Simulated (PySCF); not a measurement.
# One shape, several levels: MnClO3 (MnO3Cl)

We compute a comparison of 6 runs (BHLYP/6-31G*, M06-2X/6-31G*, PBE/6-31G*, SVWN5/6-31G*, TPSS/6-31G*, wB97X/6-31G*) of MnClO3 (MnO3Cl). 

The results are computed with PySCF 2.14.0.

2 further runs of the same task are left out: 1 that didn't finish, 1 set aside as unsound or not needed.

## (1) Starting point

MnClO3 has 5 atoms, charge 0, and is taken as a singlet. SMILES: `[O]=[Mn](=[O])(=[O])[Cl]`. One bond was lengthened or shortened from a relaxed shape.

Bond lengths: O1–Mn2 1.915 Å, Mn2–O3 1.473 Å, Mn2–O4 1.473 Å, Mn2–Cl5 1.937 Å. Angles: O1–Mn2–O3 111.4°, O1–Mn2–O4 111.4°, O1–Mn2–Cl5 107.5°, O3–Mn2–O4 111.4°, O3–Mn2–Cl5 107.5°, O4–Mn2–Cl5 107.5°.

## (2) The energy at BHLYP/6-31G(d) (spherical functions) (run 1)

Input file calc.py:

```python
from pyscf import gto, dft

molecule = gto.M(
    atom='''
O       -0.684874      -0.434057       1.778640
Mn      -0.001200      -0.120450       0.017760
O        1.384870      -0.601200      -0.113180
O       -0.874320      -0.711900      -1.010350
Cl       0.017750       1.795220      -0.266480
''',
    max_memory=1860,
    charge=0,
    basis='6-31g*',
    verbose=3,
)

mf = dft.RKS(molecule, xc='bhandhlyp')
mf.grids.level = 5
mf.conv_tol = 1e-10
mf.kernel()
if not mf.converged:
    mf = mf.newton().run(mf.mo_coeff, mf.mo_occ)

energy = mf.e_tot
print('E = %.10f Eh' % energy)
```

Command:

```
OMP_NUM_THREADS=1 python calc.py
```

Standard output:

```text
converged SCF energy = -1836.27897892599
E = -1836.2789789260 Eh
```

Wall time 71 s (1 thread of AMD EPYC (Zen 3), shared host); peak memory 0.49 GiB.

## (3) The energy at M06-2X/6-31G(d) (spherical functions) (run 2)

Input file input.py:

```python
from pyscf import gto, dft

mol = gto.M(
    atom='''
O     -1.294224    -0.820249     3.361142
Mn    -0.002268    -0.227618     0.033562
O      2.617025    -1.136103    -0.213879
O     -1.652225    -1.345296    -1.909285
Cl     0.033543     3.392474    -0.503574
''',
    spin=0,
    basis='6-31g*',
    unit='bohr',
    max_memory=1860,
    verbose=3,
)

mf = dft.RKS(mol, xc='m06-2x')
mf.grids.level = 5
mf.conv_tol = 1e-10
mf.kernel()
if not mf.converged:
    mf = mf.newton().run(mf.mo_coeff, mf.mo_occ)

energy = mf.e_tot
print('Final energy', energy)
```

Command:

```
OMP_NUM_THREADS=1 python input.py
```

Standard output:

```text
converged SCF energy = -1836.28047430115
Final energy -1836.2804743011516
```

It took 2 min on 1 thread of AMD EPYC (Zen 3), shared host; peak memory 0.49 GiB.

Runs 3 to 5 aren't shown in full; the table further down has their settings and results.

## (4) A single-point energy at wB97X/6-31G(d) (spherical functions) (run 6)

Input file job.py:

```python
from pyscf import gto, dft

mol = gto.Mole()
mol.atom = '''
O     -0.684874    -0.434057     1.778640
Mn    -0.001200    -0.120450     0.017760
O      1.384870    -0.601200    -0.113180
O     -0.874320    -0.711900    -1.010350
Cl     0.017750     1.795220    -0.266480
'''
mol.basis = '6-31g*'
mol.max_memory = 1860
mol.verbose = 3
mol.build()

mf = dft.RKS(mol)
mf.xc = 'wb97x'
mf.grids.level = 5
mf.conv_tol = 1e-10
mf.kernel()
if not mf.converged:
    mf = mf.newton().run(mf.mo_coeff, mf.mo_occ)

e_final = mf.e_tot
print('E(%s) = %.9f' % ('WB97X', e_final))
```

Command:

```
OMP_NUM_THREADS=1 python job.py
```

Standard output:

```text
converged SCF energy = -1836.49150630662
E(WB97X) = -1836.491506307
```

Wall time 2.2 min (1 thread of AMD EPYC (Zen 3), shared host); peak memory 0.49 GiB.

## (5) The series

| run | level | energy (Eh) | dipole moment (D) | HOMO energy (eV) | LUMO energy (eV) | wall time |
| --- | --- | --- | --- | --- | --- | --- |
| 1 | BHLYP/6-31G* (spherical functions) | -1836.278979 | 1.32 | -10.28 | -5.26 | 71 s |
| 2 | M06-2X/6-31G* (spherical functions) | -1836.280474 | 1.66 | -10.28 | -5.08 | 2 min |
| 3 | PBE/6-31G* (spherical functions) | -1836.070002 | 1.74 | -7.16 | -6.08 | 3.8 min |
| 4 | SVWN5/6-31G* (spherical functions) | -1831.323174 | 1.80 | -7.35 | -6.30 | 50 s |
| 5 | TPSS/6-31G* (spherical functions) | -1836.789189 | 1.76 | -7.32 | -6.15 | 2.5 min |
| 6 | wB97X/6-31G* (spherical functions) | -1836.491506 | 1.76 | -11.22 | -3.78 | 2.2 min |

## (6) What came out

| quantity | value |
| --- | --- |
| run 6: total energy | -1836.49151 Eh |
| run 6: dipole moment | 1.76 D |
| run 6: HOMO energy | -11.22 eV |
| run 6: LUMO energy | -3.78 eV |
| run 6: HOMO–LUMO gap | 7.44 eV |

In words: The dipole moment (its size) runs from 1.32 D (BHLYP/6-31G*) to 1.80 D (SVWN5/6-31G*). The HOMO–LUMO gap runs from 1.06 eV (SVWN5/6-31G*) to 7.44 eV (wB97X/6-31G*). Totals of different functionals can't be ranked against each other. All runs together took 13 min, the longest 3.8 min.
